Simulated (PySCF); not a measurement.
**From one method to the next for RbSi (quartet)**

Aim: see what other levels and later steps give for RbSi (quartet).

Program: PySCF 2.14.0. Level of theory: each script names its method and basis. These are calculated values, not measurements.

11 further runs of the same task are left out: 1 for a known fault of the program, 10 that didn't finish.

## Step 1: Starting geometry

RbSi (quartet): 2 atoms, charge 0, spin multiplicity 4.

Bond lengths: Rb1–Si2 2.857 Å.

## Step 2: The run that the others are compared with

File input.py:

```python
from pyscf import gto, dft

mol = gto.M(
    atom='Rb 0 0 0; Si 0 0 2.857',
    basis='lanl2dz',
    ecp={'Rb': 'lanl2dz', 'Si': 'lanl2dz'},
    charge=0,
    spin=3,
    symmetry=True,
    verbose=3,
)
mf = dft.ROKS(mol, xc='blyp')
mf.kernel()
mf.dip_moment()
print('orbital energies (hartree):', mf.mo_energy[..., max(0, mol.nelec[1]-3):mol.nelec[0]+3].round(4))
```

Launch:

```bash
$ python input.py
```

The program printed:

```text
converged SCF energy = -27.5822077511424
Dipole moment(X, Y, Z, Debye):  0.00000,  0.00000, -7.65548
orbital energies (hartree): [-0.5952 -0.5952 -0.3028 -0.0927 -0.0783 -0.0783 -0.0575 -0.0096 -0.0096]
```

Wall time 2.8 s (1 thread, shared host).

It gives: E(SCF) = -27.582208 Eh, μ = 7.66 D.

The bond length is a typed value, not an optimised one. The quartet is typed in the script; nothing here shows that it is the ground state.

## Step 3: Wb97x

Edit 1 changes functional: blyp → wb97x.

Edit input.py of step 2 so:

```diff
@@ -11,3 +11,3 @@
 )
-mf = dft.ROKS(mol, xc='blyp')
+mf = dft.ROKS(mol, xc='wb97x')
 mf.kernel()
```

Launch:

```bash
$ python input.py
```

The program printed:

```text
converged SCF energy = -27.6406573069515
Dipole moment(X, Y, Z, Debye):  0.00000,  0.00000, -10.85699
orbital energies (hartree): [-0.7625 -0.7625 -0.426  -0.0699 -0.0682 -0.0682  0.0213  0.0481  0.0481]
```

It took 2.7 s on 1 thread, shared host.

This run: E(SCF) = -27.640657 Eh, μ = 10.86 D.

## Step 4: NEVPT2 (ROHF)

Edit 2 changes step after the SCF: none → nevpt2; SCF type: ROKS → ROHF; functional: blyp → none (Hartree–Fock); active space: none → 5 electrons in 5 orbitals.

Edit input.py of step 2 so:

```diff
@@ -1,2 +1,2 @@
-from pyscf import gto, dft
+from pyscf import gto, scf, mcscf, mrpt
 
@@ -11,4 +11,8 @@
 )
-mf = dft.ROKS(mol, xc='blyp')
+mf = scf.ROHF(mol)
 mf.kernel()
+mc = mcscf.CASSCF(mf, 5, 5)
+mc.kernel()
+mc.analyze()
+mrpt.NEVPT(mc).kernel()
 mf.dip_moment()
```

Launch:

```bash
$ python input.py
```

The program printed:

```text
converged SCF energy = -27.2776603038344
CASSCF energy = -27.2813666553583
CASCI E = -27.2813666553583  E(CI) = -4.58240355047036  S^2 = 3.7500000
Sr    (-1)',   E = -0.00663214515969
Si    (+1)',   E = -0.00017487210388
Sijrs (0)  ,   E = -0.00024056199289
Sijr  (+1) ,   E = -0.00015726407620
Srsi  (-1) ,   E = -0.00004258429517
Srs   (-2) ,   E = -0.00314983916479
Sij   (+2) ,   E = -0.00003556123927
Sir   (0)' ,   E = -0.00018813934042
Nevpt2 Energy = -0.010620967372311
Dipole moment(X, Y, Z, Debye):  0.00000,  0.00000, -10.97096
orbital energies (hartree): [-8.095e-01 -8.095e-01 -4.386e-01 -3.440e-02 -3.340e-02 -3.340e-02
 -2.000e-04  2.500e-02  2.500e-02]
```

Run time: 2.3 s. Hardware: 1 thread, shared host.

Outcome: E(SCF) = -27.277660 Eh, E(CAS) − E(SCF) = -0.00371 Eh, NEVPT2 = -0.01062 Eh, μ = 10.97 D (of the SCF density).

## Step 5: MP2 (UHF)

Edit 3 changes step after the SCF: none → mp2; SCF type: ROKS → UHF; functional: blyp → none (Hartree–Fock).

File input.py:

```python
from pyscf import gto, scf, mp

mol = gto.M(
    atom='Rb 0 0 0; Si 0 0 2.857',
    basis='lanl2dz',
    ecp={'Rb': 'lanl2dz', 'Si': 'lanl2dz'},
    charge=0,
    spin=3,
    symmetry=True,
    verbose=3,
)
mf = scf.UHF(mol)
mf.kernel()
mp.MP2(mf).kernel()
mf.dip_moment()
print('orbital energies (hartree):', [e[max(0, n-3):n+3].round(4) for e, n in zip(mf.mo_energy, mol.nelec)])
```

Launch:

```bash
$ python input.py
```

The program printed:

```text
converged SCF energy = -27.2778798747972  <S^2> = 3.7508508  2S+1 = 4.0004254
E(UMP2) = -27.2904650207623  E_corr = -0.0125851459651207
E(SCS-UMP2) = -27.2897390001992  E_corr = -0.0118591254020048
Dipole moment(X, Y, Z, Debye):  0.00000,  0.00000, -10.91902
orbital energies (hartree): [array([-0.2198, -0.2198, -0.2106, -0.0071,  0.0223,  0.0223]), array([-0.8078, -0.8078, -0.3339, -0.0078,  0.0194,  0.0194])]
```

It took 1.3 s on 1 thread, shared host.

Outcome: E(SCF) = -27.277880 Eh, E(MP2) − E(SCF) = -0.01259 Eh, ⟨S²⟩ = 3.751, μ = 10.92 D (of the SCF density).

## Step 6: Pbe0

Edit 4 changes functional: blyp → pbe0.

Edit input.py of step 2 so:

```diff
@@ -11,3 +11,3 @@
 )
-mf = dft.ROKS(mol, xc='blyp')
+mf = dft.ROKS(mol, xc='pbe0')
 mf.kernel()
```

Launch:

```bash
$ python input.py
```

The program printed:

```text
converged SCF energy = -27.6532364490894
Dipole moment(X, Y, Z, Debye):  0.00000,  0.00000, -9.45321
orbital energies (hartree): [-0.6636 -0.6636 -0.343  -0.0824 -0.0734 -0.0734 -0.0397  0.0038  0.0038]
```

Run time: 2.5 s. Hardware: 1 thread, shared host.

This run: E(SCF) = -27.653236 Eh, μ = 9.45 D.

## Step 7: Pbe

Edit 5 changes functional: blyp → pbe.

Edit input.py of step 2 so:

```diff
@@ -11,3 +11,3 @@
 )
-mf = dft.ROKS(mol, xc='blyp')
+mf = dft.ROKS(mol, xc='pbe')
 mf.kernel()
```

Launch:

```bash
$ python input.py
```

The program printed:

```text
converged SCF energy = -27.6479370960464
Dipole moment(X, Y, Z, Debye):  0.00000,  0.00000, -8.43563
orbital energies (hartree): [-0.6009 -0.6009 -0.3024 -0.0915 -0.0786 -0.0786 -0.0542 -0.006  -0.006 ]
```

Wall time 2.9 s (1 thread, shared host).

Outcome: E(SCF) = -27.647937 Eh, μ = 8.44 D.

## Step 8: Revpbe

Edit 6 changes functional: blyp → revpbe.

Edit input.py of step 2 so:

```diff
@@ -11,3 +11,3 @@
 )
-mf = dft.ROKS(mol, xc='blyp')
+mf = dft.ROKS(mol, xc='revpbe')
 mf.kernel()
```

Launch:

```bash
$ python input.py
```

The program printed:

```text
converged SCF energy = -27.6818663706663
Dipole moment(X, Y, Z, Debye):  0.00000,  0.00000, -8.65172
orbital energies (hartree): [-0.6024 -0.6024 -0.301  -0.0888 -0.0768 -0.0768 -0.0551 -0.0076 -0.0076]
```

Wall time 2.9 s (1 thread, shared host).

This run: E(SCF) = -27.681866 Eh, μ = 8.65 D.

## Step 9: Comparison

| run | E(SCF) (hartree) | from base (eV) | SCF dipole (D) | after the SCF |
| --- | --- | --- | --- | --- |
| base | -27.582208 | 0 | 7.66 | n/a |
| wb97x | -27.640657 | not comparable | 10.86 | n/a |
| NEVPT2 (ROHF) | -27.277660 | not comparable | 10.97 | NEVPT2 correlation -0.390 eV (from the SCF energy, the CASSCF gain included) |
| MP2 (UHF) | -27.277880 | not comparable | 10.92 | MP2 correlation -0.342 eV |
| pbe0 | -27.653236 | not comparable | 9.45 | n/a |
| pbe | -27.647937 | not comparable | 8.44 | n/a |
| revpbe | -27.681866 | not comparable | 8.65 | n/a |

Wall time on 1 thread, shared host, start-up included: base 2.8 s; wb97x 2.7 s; NEVPT2 (ROHF) 2.3 s; MP2 (UHF) 1.3 s; pbe0 2.5 s; pbe 2.9 s; revpbe 2.9 s.

**Reading.** Total energies of different functionals can't be compared with each other; differences within one functional can.
